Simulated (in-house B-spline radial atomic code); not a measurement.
**Rg⁺: excited configurations**

Wanted: excitation energies of Rg⁺ as differences of total energies (ΔSCF).

Method: Dirac-Hartree-Fock, average of configuration, Fermi nucleus, basis-set limit. Code: in-house B-spline radial atomic code version 1.

### Step 1. Starting point

- element: roentgenium (Z = 111)
- charge: +1
- electrons: 110
- configuration: [Rn] 5f14 6d9 7s1
- Hamiltonian: Dirac-Coulomb
- nucleus: Fermi, rms radius 6.052 fm

Outer shells as boxes (Hund's rule):

[Rn] 5f14 6d9 7s1
```
[Rn] core
5f [↑↓][↑↓][↑↓][↑↓][↑↓][↑↓][↑↓]
6d [↑↓][↑↓][↑↓][↑↓][↑ ]
7s [↑ ]
```

The boxes draw the filling by Hund's rule, which heavy ions in jj coupling don't follow; these runs average over all states of the configuration.

The configuration is taken from the isoelectronic series, and need not be the lowest at this charge.

The run's settings:

```ini
Z = 111
electrons = 110.0
configuration = [Rn] 5f14 6d9 7s1
hamiltonian = dirac
method = hf
spin_polarised = False
nucleus = fermi
rms_radius = 6.0522139476378785
mass_number = 282
atomic_mass = 282.169343
speed_of_light = 137.035999084
```

The reference is known from an earlier run: -46170.361456 hartree in all. Up to eight levels, counted from the top:

| orbital | occupation | energy (eV) | <r> (bohr) |
| --- | --- | --- | --- |
| 6s1/2 | 2 | -154.65 | 0.9662 |
| 6p1/2 | 2 | -113.75 | 1.034 |
| 5f5/2 | 6 | -91.223 | 0.7221 |
| 5f7/2 | 8 | -85.132 | 0.7392 |
| 6p3/2 | 4 | -71.009 | 1.268 |
| 6d3/2 | 3.6 | -22.959 | 1.672 |
| 7s1/2 | 1 | -20.358 | 2.451 |
| 6d5/2 | 5.4 | -20.028 | 1.804 |

### Step 2. [Xe] 4f14 5d9 5f14 6s2 6p6 6d9 7s1 7f1

Settings: those of step 1 with these lines changed.

```diff
@@ -2,3 +2,3 @@
 electrons = 110.0
-configuration = [Rn] 5f14 6d9 7s1
+configuration = [Xe] 4f14 5d9 5f14 6s2 6p6 6d9 7s1 7f1
 hamiltonian = dirac
```

Results of the run (chosen fields of its result record, rounded):

```text
{
  "status": "converged",
  "scf [iteration, energy, orbital gradient]": [
    [1, -46151.9300741, 3.84],
    [2, -46159.0748162, 0.34],
    [3, -46159.7676353, 0.127],
    [4, -46159.8194423, 0.05],
    [5, -46159.8261387, 0.0103],
    [6, -46159.827084, 0.00335],
    [7, -46159.8272499, 0.00155],
    [8, -46159.8273281, 0.000514],
    [9, -46159.8273358, 0.000162],
    [10, -46159.8273364, 6.09e-05],
    [11, -46159.8273364, 1.48e-05],
    [12, -46159.8273364, 6.81e-06],
    [13, -46159.8273364, 1.15e-06],
    [14, -46159.8273364, 5.71e-07]
  ],
  "energy [hartree]": {"total": -46159.8273364, "kinetic": 65135.2039681, "nuclear": -127054.518312, "coulomb": 16419.6675235, "exact_exchange": -660.180516444},
  "breit [hartree]": {"gaunt": 85.56239, "retardation": -8.68182, "frequency_dependence": -2.450869},
  "qed [hartree]": {"uehling": -28.9644, "wichmann_kroll": 1.820954},
  "recoil [hartree]": 0.04388081,
  "orbitals [hartree, bohr; first row names the columns]": [
    ["name", "occ", "eps", "<r>"],
    ["1s1/2", 2.0, -6901.6634, 0.0099944],
    ["2s1/2", 2.0, -1405.2254, 0.040982],
    ["2p1/2", 2.0, -1366.1805, 0.031927],
    ["2p3/2", 4.0, -987.45955, 0.0451],
    ["3s1/2", 2.0, -380.11974, 0.10847],
    ["3p1/2", 2.0, -361.49205, 0.10044],
    ["3p3/2", 4.0, -269.49997, 0.12384],
    ["3d3/2", 4.0, -240.81847, 0.10574],
    ["3d5/2", 6.0, -224.9982, 0.11215],
    ["4s1/2", 2.0, -110.66992, 0.23298],
    ["4p1/2", 2.0, -101.60602, 0.22868],
    ["4p3/2", 4.0, -75.264715, 0.27065],
    ["4d3/2", 4.0, -61.206192, 0.26265],
    ["4d5/2", 6.0, -56.885374, 0.27405],
    ["5s1/2", 2.0, -29.852631, 0.46422],
    ["5p1/2", 2.0, -25.753836, 0.47255],
    ["5p3/2", 4.0, -18.306691, 0.55394],
    ["4f5/2", 6.0, -38.464324, 0.25324],
    ["4f7/2", 8.0, -37.213927, 0.25853],
    ["5d3/2", 3.6, -11.936394, 0.578],
    ["5d5/2", 5.4, -10.894521, 0.60453],
    ["5f5/2", 6.0, -3.9950116, 0.7118],
    ["5f7/2", 8.0, -3.7649017, 0.72782],
    ["6s1/2", 2.0, -6.24665, 0.95633],
    ["6p1/2", 2.0, -4.7204066, 1.0202],
    ["6p3/2", 4.0, -3.0896779, 1.2415],
    ["6d3/2", 3.6, -1.6456168, 1.584],
    ["6d5/2", 5.4, -1.4733288, 1.6884],
    ["7s1/2", 1.0, -1.0469751, 2.2877],
    ["7f5/2", 0.42857, -0.081415275, 15.273],
    ["7f7/2", 0.57143, -0.081555564, 15.229]
  ],
  "sum_r [bohr^k]": {"-1": 1145.445, "1": 71.44594, "2": 327.9011},
  "energy_minus_base [hartree]": 10.5341196
}
```

Wall time 8.8 s (1 thread, shared host).

energy_minus_base is the energy less that of the reference run.

### Step 3. Run with [Rn] 5f13 6d9 7s1 7f1

Settings: those of step 2 with these lines changed.

```diff
@@ -2,3 +2,3 @@
 electrons = 110.0
-configuration = [Xe] 4f14 5d9 5f14 6s2 6p6 6d9 7s1 7f1
+configuration = [Rn] 5f13 6d9 7s1 7f1
 hamiltonian = dirac
```

Results of the run:

```text
{
  "status": "converged",
  "scf [iteration, energy, orbital gradient]": [
    [1, -46159.54158, 3.84],
    [2, -46166.9903203, 0.331],
    [3, -46167.427408, 0.12],
    [4, -46167.4724953, 0.0488],
    [5, -46167.4786012, 0.00995],
    [6, -46167.479177, 0.00123],
    [7, -46167.4791879, 6.95e-05],
    [8, -46167.4791881, 2.28e-05],
    [9, -46167.4791881, 7.16e-06],
    [10, -46167.4791881, 8.52e-07]
  ],
  "energy [hartree]": {"total": -46167.4791881, "kinetic": 65143.5388964, "nuclear": -127080.425111, "coulomb": 16430.5551132, "exact_exchange": -661.148086685},
  "breit [hartree]": {"gaunt": 85.58807, "retardation": -8.685977, "frequency_dependence": -2.45105},
  "qed [hartree]": {"uehling": -28.96367, "wichmann_kroll": 1.820909},
  "recoil [hartree]": 0.04386613,
  "orbitals [hartree, bohr; first row names the columns]": [
    ["name", "occ", "eps", "<r>"],
    ["1s1/2", 2.0, -6901.4234, 0.0099944],
    ["2s1/2", 2.0, -1405.008, 0.040983],
    ["2p1/2", 2.0, -1365.955, 0.031927],
    ["2p3/2", 4.0, -987.24932, 0.045101],
    ["3s1/2", 2.0, -379.97445, 0.10847],
    ["3p1/2", 2.0, -361.34043, 0.10045],
    ["3p3/2", 4.0, -269.35993, 0.12385],
    ["3d3/2", 4.0, -240.66914, 0.10575],
    ["3d5/2", 6.0, -224.85313, 0.11215],
    ["4s1/2", 2.0, -110.55169, 0.23298],
    ["4p1/2", 2.0, -101.48908, 0.22868],
    ["4p3/2", 4.0, -75.147873, 0.27068],
    ["4d3/2", 4.0, -61.095085, 0.26238],
    ["4d5/2", 6.0, -56.774999, 0.27375],
    ["5s1/2", 2.0, -29.792415, 0.46463],
    ["5p1/2", 2.0, -25.709325, 0.47304],
    ["5p3/2", 4.0, -18.282333, 0.55449],
    ["4f5/2", 6.0, -38.342653, 0.25355],
    ["4f7/2", 8.0, -37.09261, 0.25885],
    ["5d3/2", 4.0, -12.249248, 0.58839],
    ["5d5/2", 6.0, -11.161269, 0.61333],
    ["6s1/2", 2.0, -6.2304911, 0.95769],
    ["6p1/2", 2.0, -4.7064099, 1.0218],
    ["6p3/2", 4.0, -3.0828962, 1.2437],
    ["5f5/2", 5.5714, -3.9753362, 0.71327],
    ["5f7/2", 7.4286, -3.7478673, 0.72938],
    ["6d3/2", 3.6, -1.2426644, 1.579],
    ["6d5/2", 5.4, -1.118933, 1.6852],
    ["7s1/2", 1.0, -1.047289, 2.2886],
    ["7f5/2", 0.42857, -0.081426937, 15.269],
    ["7f7/2", 0.57143, -0.081567524, 15.225]
  ],
  "sum_r [bohr^k]": {"-1": 1145.679, "1": 71.4154, "2": 327.8345},
  "energy_minus_base [hartree]": 2.88226801
}
```

Run time: 6.8 s. Hardware: 1 thread, shared host.

Radial density 4πr²n(r) and radial functions P(r) = rR(r):

| r (bohr) | 4πr²n | 6d5/2 | 7s1/2 | 7f7/2 |
| --- | --- | --- | --- | --- |
| 0.00201 | 129.1 | 0.0001 | 0.0733 | 0.0000 |
| 0.00344 | 178.4 | 0.0005 | 0.0766 | 0.0000 |
| 0.00588 | 200.0 | 0.0020 | 0.0585 | 0.0000 |
| 0.0100 | 177.7 | 0.0079 | 0.0052 | 0.0000 |
| 0.0172 | 175.3 | 0.0292 | -0.0767 | 0.0000 |
| 0.0294 | 223.8 | 0.0882 | -0.1030 | 0.0003 |
| 0.0502 | 188.5 | 0.1890 | 0.0362 | 0.0015 |
| 0.0858 | 227.0 | 0.1892 | 0.1449 | 0.0052 |
| 0.147 | 158.5 | -0.1380 | -0.1409 | 0.0107 |
| 0.251 | 162.4 | -0.2303 | -0.0214 | 0.0062 |
| 0.429 | 71.45 | 0.3893 | 0.2348 | -0.0134 |
| 0.733 | 46.32 | 0.0041 | -0.4094 | -0.0135 |
| 1.25 | 17.70 | -0.8478 | 0.2087 | 0.0174 |
| 2.14 | 4.308 | -0.6143 | 0.7803 | 0.0622 |
| 3.66 | 0.2612 | -0.1371 | 0.3093 | 0.1486 |
| 6.26 | 0.04662 | -0.0061 | 0.0204 | 0.2142 |
| 10.7 | 0.007592 | 0.0000 | 0.0001 | -0.0882 |
| 18.3 | 0.07658 | 0.0000 | 0.0000 | -0.2764 |
| 31.3 | 0.0009100 | 0.0000 | 0.0000 | -0.0300 |
| 53.4 | 4.476e-09 | 0.0000 | 0.0000 | -0.0001 |

Clear maxima of the radial density (full grid of the record): 0.0059, 0.029, 0.086, 0.19, 18 bohr.

### Step 4. [Xe] 4f14 5d9 5f14 6s2 6p6 6d9 7s1 11g1

Settings: those of step 3 with these lines changed.

```diff
@@ -2,3 +2,3 @@
 electrons = 110.0
-configuration = [Rn] 5f13 6d9 7s1 7f1
+configuration = [Xe] 4f14 5d9 5f14 6s2 6p6 6d9 7s1 11g1
 hamiltonian = dirac
```

Results of the run:

```text
{
  "status": "converged",
  "scf [iteration, energy, orbital gradient]": [
    [1, -46151.8633251, 3.84],
    [2, -46159.0184903, 0.34],
    [3, -46159.7025338, 0.127],
    [4, -46159.7544928, 0.05],
    [5, -46159.7611879, 0.0104],
    [6, -46159.7621309, 0.00333],
    [7, -46159.7622937, 0.00154],
    [8, -46159.7623697, 0.000505],
    [9, -46159.762377, 0.00016],
    [10, -46159.7623776, 5.93e-05],
    [11, -46159.7623777, 1.48e-05],
    [12, -46159.7623777, 6.77e-06],
    [13, -46159.7623777, 1.09e-06]
  ],
  "energy [hartree]": {"total": -46159.7623777, "kinetic": 65135.1400973, "nuclear": -127047.006386, "coulomb": 16412.2841746, "exact_exchange": -660.180263294},
  "breit [hartree]": {"gaunt": 85.5624, "retardation": -8.681821, "frequency_dependence": -2.450869},
  "qed [hartree]": {"uehling": -28.9644, "wichmann_kroll": 1.820954},
  "recoil [hartree]": 0.0438807,
  "orbitals [hartree, bohr; first row names the columns]": [
    ["name", "occ", "eps", "<r>"],
    ["1s1/2", 2.0, -6901.7311, 0.0099944],
    ["2s1/2", 2.0, -1405.2931, 0.040982],
    ["2p1/2", 2.0, -1366.2482, 0.031927],
    ["2p3/2", 4.0, -987.52725, 0.0451],
    ["3s1/2", 2.0, -380.18745, 0.10847],
    ["3p1/2", 2.0, -361.55977, 0.10044],
    ["3p3/2", 4.0, -269.56769, 0.12384],
    ["3d3/2", 4.0, -240.88618, 0.10574],
    ["3d5/2", 6.0, -225.06591, 0.11215],
    ["4s1/2", 2.0, -110.73764, 0.23298],
    ["4p1/2", 2.0, -101.67375, 0.22868],
    ["4p3/2", 4.0, -75.33244, 0.27065],
    ["4d3/2", 4.0, -61.273917, 0.26265],
    ["4d5/2", 6.0, -56.953101, 0.27405],
    ["5s1/2", 2.0, -29.920365, 0.46422],
    ["5p1/2", 2.0, -25.821568, 0.47255],
    ["5p3/2", 4.0, -18.374425, 0.55394],
    ["4f5/2", 6.0, -38.532047, 0.25324],
    ["4f7/2", 8.0, -37.28165, 0.25853],
    ["5d3/2", 3.6, -12.004015, 0.57799],
    ["5d5/2", 5.4, -10.9621, 0.60451],
    ["5f5/2", 6.0, -4.0627469, 0.71181],
    ["5f7/2", 8.0, -3.8326386, 0.72783],
    ["6s1/2", 2.0, -6.3144341, 0.95634],
    ["6p1/2", 2.0, -4.7882002, 1.0202],
    ["6p3/2", 4.0, -3.1575242, 1.2415],
    ["6d3/2", 3.6, -1.7135296, 1.5838],
    ["6d5/2", 5.4, -1.5412743, 1.688],
    ["7s1/2", 1.0, -1.1146202, 2.2864],
    ["11g7/2", 0.44444, -0.016533446, 85.723],
    ["11g9/2", 0.55556, -0.016533845, 85.72]
  ],
  "sum_r [bohr^k]": {"-1": 1145.378, "1": 141.9149, "2": 8315.088},
  "energy_minus_base [hartree]": 10.5990784
}
```

It took 20 s on 1 thread, shared host.

(Part 1 of 2 ends here.)
